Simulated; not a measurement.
# Hf2AgN3: the cost of one run

Method: DFT PBEsol, scalar-relativistic, plane waves, PAW.

2 further runs of the same task are left out: 2 set aside as unsound or not needed. Runs told in other sessions of the task aren't counted.

## (1) The starting structure

It takes space group P-4m2 (No. 115, tetragonal). Conventional cell: a = 3.861 Å, b = 3.861 Å, c = 8.474 Å, α = 90.00°, β = 90.00°, γ = 90.00°. Hf (site symmetry 2mm) has 7 Sb at 2.90 to 3.05 Å and 2 Cu at 2.94 Å in its first shell of neighbours. Cu (site symmetry -4m2) has 4 Sb at 2.73 Å and 4 Hf at 2.94 Å in its first shell of neighbours. Sb (site symmetry -4m2) has 4 Cu at 2.73 Å and 4 Hf at 2.94 Å in its first shell of neighbours. Sb (site symmetry 2mm) has 5 Hf at 2.90 to 3.05 Å in its first shell of neighbours.

As a file:

```
CELL_PARAMETERS angstrom
3.86086 0.00000 0.00000
0.00000 3.86086 0.00000
0.00000 0.00000 8.47368
ATOMIC_POSITIONS crystal
Hf 0.00000 0.50000 0.73846
Hf 0.50000 0.00000 0.26154
Cu 0.00000 0.00000 0.00000
Sb 0.50000 0.50000 0.00000
Sb 0.00000 0.50000 0.37836
Sb 0.50000 0.00000 0.62164
```

This cell was relaxed beforehand with the same method: volume 21.05 Å³/atom, gap on the mesh none (metal).

## (2) Cu → Ag, Sb → N: the starting cell

Hf2AgN3 starts from the relaxed positions of Hf2CuSb3, with all lengths scaled by 0.851, a guess from tabulated radii.

## (3) Quick check of gap, pressure and forces (Hf2AgN3)

File input.yaml:

```yaml
crystal:
  lattice:
    - [3.2874101072, 0.0, 0.0]
    - [0.0, 3.2874101072, 0.0]
    - [0.0, 0.0, 7.2150845812]
  atoms:
    - { symbol: Hf, position: [0.0, 0.5, 0.7384598288] }
    - { symbol: Hf, position: [0.5, 0.0, 0.2615401712] }
    - { symbol: Ag, position: [0.0, 0.0, 0.0] }
    - { symbol: "N", position: [0.5, 0.5, 0.0] }
    - { symbol: "N", position: [0.0, 0.5, 0.3783559673] }
    - { symbol: "N", position: [0.5, 0.0, 0.6216440327] }
basis:
  ecutwfc: 420
kpoints:
  mp_grid: { grid: [6, 6, 4] }
hamiltonian:
  xc: pbesol
scf:
  occupations: { method: gaussian, width: 0.1 }
output:
  forces: true
  stress: true
  eigenvalues: true
```

Started as:

```console
> dft run input.yaml --threads 1 --pin off --max-ram 2560MiB --backend cpu --events-out ev --progress --plain --runs-dir out
```

**Question.** How long does this run take on 1 thread of Arm Neoverse V2, shared host, and how much memory does it need?

About 12 s, with a peak of 0.37 GiB.
